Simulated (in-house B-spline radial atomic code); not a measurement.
# Fl⁹⁶⁺: excited configurations

Aim: the energies of several excited configurations of Fl⁹⁶⁺ above a reference configuration, each from its own self-consistent run.

The numbers are computed with in-house B-spline radial atomic code version 1 (Dirac-Hartree-Fock, average of configuration, Fermi nucleus, basis-set limit), except any that are marked as measured or tabulated.

## Step 1: The atom as given

* element: flerovium (Z = 114)
* charge: +96
* electrons: 18
* configuration: [Ne] 3s2 3p6
* Hamiltonian: Dirac-Coulomb
* nucleus: Fermi, rms radius 6.104 fm

The outer shells:

[Ne] 3s2 3p6
```
[Ne] core
3s [↑↓]
3p [↑↓][↑↓][↑↓]
```

The configuration is taken from the isoelectronic series, and need not be the lowest at this charge.

Input settings:

```ini
Z = 114
electrons = 18.0
configuration = [Ne] 3s2 3p6
hamiltonian = dirac
method = hf
spin_polarised = False
nucleus = fermi
rms_radius = 6.103572572549927
mass_number = 290
atomic_mass = 290.191875
speed_of_light = 137.035999084
```

From the earlier run of the reference: total energy -36395.420937 hartree. Levels, eight at most:

```
orbital  occupation  energy (eV)  <r> (bohr)
  1s1/2           2    -211990.4    0.009482
  2s1/2           2     -51317.9     0.03860
  2p1/2           2     -50342.9     0.02976
  2p3/2           4     -38152.6     0.04316
  3s1/2           2     -19905.1     0.09889
  3p1/2           2     -19491.5     0.09080
  3p3/2           4     -16186.3      0.1117
```

## Step 2: Configuration [He] 2s2 2p5 3s2 3p6 6g1

Changes to the settings of step 1:

```diff
@@ -2,3 +2,3 @@
 electrons = 18.0
-configuration = [Ne] 3s2 3p6
+configuration = [He] 2s2 2p5 3s2 3p6 6g1
 hamiltonian = dirac
```

The program writes no log. Results of the run, from its result record (rounded, main fields):

```text
{
  "status": "converged",
  "iterations": 7,
  "energy [hartree]": {"total": -34976.4448111, "kinetic": 55963.3911439, "nuclear": -93140.0295764, "coulomb": 2498.12952233, "exact_exchange": -297.935900959},
  "breit [hartree]": {"gaunt": 71.18109, "retardation": -6.063113, "frequency_dependence": -2.237591},
  "qed [hartree]": {"uehling": -34.84622, "wichmann_kroll": 2.217089},
  "recoil [hartree]": 0.03989339,
  "orbitals [hartree, bohr; first row names the columns]": [
    ["name", "occ", "eps", "<r>"],
    ["1s1/2", 2.0, -7819.9259, 0.0094768],
    ["2s1/2", 2.0, -1903.8694, 0.03848],
    ["2p1/2", 1.6667, -1871.5077, 0.029727],
    ["2p3/2", 3.3333, -1420.3176, 0.043097],
    ["3s1/2", 2.0, -740.33901, 0.098304],
    ["3p1/2", 2.0, -725.96425, 0.090073],
    ["3p3/2", 4.0, -602.62136, 0.11072],
    ["6g7/2", 0.44444, -132.3138, 0.44495],
    ["6g9/2", 0.55556, -131.74397, 0.44768]
  ],
  "sum_r [bohr^k]": {"-1": 818.0766, "1": 1.555212, "2": 0.3371208},
  "energy_minus_base [hartree]": 1418.97613
}
```

Run time: 0.7 s. Hardware: 1 thread, shared host.

energy_minus_base is the energy less that of the reference run.

## Step 3: Run with [Ne] 3s1 3p6 3d1

Changes to the settings of step 2:

```diff
@@ -2,3 +2,3 @@
 electrons = 18.0
-configuration = [He] 2s2 2p5 3s2 3p6 6g1
+configuration = [Ne] 3s1 3p6 3d1
 hamiltonian = dirac
```

Result record:

```text
{
  "status": "converged",
  "iterations": 7,
  "energy [hartree]": {"total": -36229.5258992, "kinetic": 57359.8915142, "nuclear": -96044.7919639, "coulomb": 2774.90876075, "exact_exchange": -319.534210204},
  "breit [hartree]": {"gaunt": 76.65544, "retardation": -6.672491, "frequency_dependence": -2.601085},
  "qed [hartree]": {"uehling": -34.36067, "wichmann_kroll": 2.19536},
  "recoil [hartree]": 0.0382836,
  "orbitals [hartree, bohr; first row names the columns]": [
    ["name", "occ", "eps", "<r>"],
    ["1s1/2", 2.0, -7792.7085, 0.0094813],
    ["2s1/2", 2.0, -1885.7267, 0.038616],
    ["2p1/2", 2.0, -1850.7577, 0.029746],
    ["2p3/2", 4.0, -1402.2273, 0.043145],
    ["3s1/2", 1.0, -731.91767, 0.098856],
    ["3p1/2", 2.0, -715.91191, 0.090788],
    ["3p3/2", 4.0, -594.37712, 0.11171],
    ["3d3/2", 0.4, -578.4637, 0.094128],
    ["3d5/2", 0.6, -557.03497, 0.099747]
  ],
  "sum_r [bohr^k]": {"-1": 843.5375, "1": 1.153054, "2": 0.1154074},
  "energy_minus_base [hartree]": 165.895038
}
```

Wall time 0.52 s (1 thread, shared host).

## Step 4: [Ne] 3s2 3p5 7g1

Changes to the settings of step 3:

```diff
@@ -2,3 +2,3 @@
 electrons = 18.0
-configuration = [Ne] 3s1 3p6 3d1
+configuration = [Ne] 3s2 3p5 7g1
 hamiltonian = dirac
```

Result record:

```text
{
  "status": "converged",
  "iterations": 7,
  "energy [hartree]": {"total": -35857.1155346, "kinetic": 57255.9694102, "nuclear": -95433.7184975, "coulomb": 2639.22787578, "exact_exchange": -318.594323113},
  "breit [hartree]": {"gaunt": 75.87882, "retardation": -6.503354, "frequency_dependence": -2.488192},
  "qed [hartree]": {"uehling": -34.98593, "wichmann_kroll": 2.229431},
  "recoil [hartree]": 0.03928185,
  "orbitals [hartree, bohr; first row names the columns]": [
    ["name", "occ", "eps", "<r>"],
    ["1s1/2", 2.0, -7802.0061, 0.0094808],
    ["2s1/2", 2.0, -1895.0846, 0.038572],
    ["2p1/2", 2.0, -1859.6411, 0.029755],
    ["2p3/2", 4.0, -1410.8893, 0.043149],
    ["3s1/2", 2.0, -737.37075, 0.09865],
    ["3p1/2", 1.6667, -722.9651, 0.090532],
    ["3p3/2", 3.3333, -600.84335, 0.11124],
    ["7g7/2", 0.44444, -97.1668, 0.64377],
    ["7g9/2", 0.55556, -96.80617, 0.64682]
  ],
  "sum_r [bohr^k]": {"-1": 838.1993, "1": 1.692677, "2": 0.5740318},
  "energy_minus_base [hartree]": 538.305403
}
```

Run time: 0.62 s. Hardware: 1 thread, shared host.

## Step 5: Run with [He] 2s2 2p5 3s2 3p6 7f1

Changes to the settings of step 4:

```diff
@@ -2,3 +2,3 @@
 electrons = 18.0
-configuration = [Ne] 3s2 3p5 7g1
+configuration = [He] 2s2 2p5 3s2 3p6 7f1
 hamiltonian = dirac
```

Result record:

```text
{
  "status": "converged",
  "iterations": 7,
  "energy [hartree]": {"total": -34942.4827142, "kinetic": 55929.6498359, "nuclear": -93059.9273381, "coulomb": 2485.76419896, "exact_exchange": -297.969410923},
  "breit [hartree]": {"gaunt": 71.18538, "retardation": -6.064082, "frequency_dependence": -2.237171},
  "qed [hartree]": {"uehling": -34.84595, "wichmann_kroll": 2.217073},
  "recoil [hartree]": 0.03983021,
  "orbitals [hartree, bohr; first row names the columns]": [
    ["name", "occ", "eps", "<r>"],
    ["1s1/2", 2.0, -7820.6263, 0.0094768],
    ["2s1/2", 2.0, -1904.5721, 0.03848],
    ["2p1/2", 1.6667, -1872.2087, 0.029727],
    ["2p3/2", 3.3333, -1421.023, 0.043098],
    ["3s1/2", 2.0, -741.09638, 0.098308],
    ["3p1/2", 2.0, -726.71466, 0.090078],
    ["3p3/2", 4.0, -603.38573, 0.11072],
    ["7f5/2", 0.42857, -98.425986, 0.67535],
    ["7f7/2", 0.57143, -97.742044, 0.68076]
  ],
  "sum_r [bohr^k]": {"-1": 817.3739, "1": 1.787211, "2": 0.6333386},
  "energy_minus_base [hartree]": 1452.93822
}
```

It took 0.62 s on 1 thread, shared host.

## Step 6: Configuration [Ne] 3s1 3p6 6d1

Changes to the settings of step 5:

```diff
@@ -2,3 +2,3 @@
 electrons = 18.0
-configuration = [He] 2s2 2p5 3s2 3p6 7f1
+configuration = [Ne] 3s1 3p6 6d1
 hamiltonian = dirac
```

Result record:

```text
{
  "status": "converged",
  "iterations": 7,
  "energy [hartree]": {"total": -35800.6910858, "kinetic": 56915.9232098, "nuclear": -95046.3649887, "coulomb": 2644.80284728, "exact_exchange": -315.052154228},
  "breit [hartree]": {"gaunt": 76.03663, "retardation": -6.549362, "frequency_dependence": -2.594578},
  "qed [hartree]": {"uehling": -34.37146, "wichmann_kroll": 2.196058},
  "recoil [hartree]": 0.03826723,
  "orbitals [hartree, bohr; first row names the columns]": [
    ["name", "occ", "eps", "<r>"],
    ["1s1/2", 2.0, -7801.5614, 0.0094814],
    ["2s1/2", 2.0, -1894.2172, 0.0386],
    ["2p1/2", 2.0, -1859.3898, 0.029734],
    ["2p3/2", 4.0, -1410.5307, 0.04311],
    ["3s1/2", 1.0, -737.95233, 0.098614],
    ["3p1/2", 2.0, -722.16498, 0.090539],
    ["3p3/2", 4.0, -599.87063, 0.11134],
    ["6d3/2", 0.4, -138.23666, 0.49369],
    ["6d5/2", 0.6, -135.70232, 0.50373]
  ],
  "sum_r [bohr^k]": {"-1": 834.7797, "1": 1.552829, "2": 0.3864108},
  "energy_minus_base [hartree]": 594.729852
}
```

Run time: 0.57 s. Hardware: 1 thread, shared host.

## Step 7: Energies above the reference

| net move | configuration | energy above the reference (eV) | largest <r> (bohr) |
| --- | --- | --- | --- |
| 3s → 3d | [Ne] 3s1 3p6 3d1 | 4514.23 | 0.112 |
| 3p → 7g | [Ne] 3s2 3p5 7g1 | 14648.0 | 0.647 |
| 3s → 6d | [Ne] 3s1 3p6 6d1 | 16183.4 | 0.504 |
| 2p → 6g | [He] 2s2 2p5 3s2 3p6 6g1 | 38612.3 | 0.448 |
| 2p → 7f | [He] 2s2 2p5 3s2 3p6 7f1 | 39536.5 | 0.681 |

Quantum defects of the promoted electron, δ = n − ζ/√(−2ε) with ζ = 97 and ε its orbital energy in hartree:

| promotion | δ |
| --- | --- |
| 3p → 7g | 0.035 |
| 3s → 6d | 0.134 |
| 2p → 6g | 0.030 |
| 2p → 7f | 0.073 |

What this shows: The energies run from 4514.23 eV (3s → 3d) to 39536.5 eV (2p → 7f). Koopmans' estimate of the ionisation threshold is 16186.3 eV; 2 configurations exceed it by over 2 % and could autoionise. Of those tabulated, the defect is largest for 6d (0.13) and least for 6g (0.03); at this charge much of the defect is relativistic. These are averages over configurations, without correlation, not spectroscopic levels.
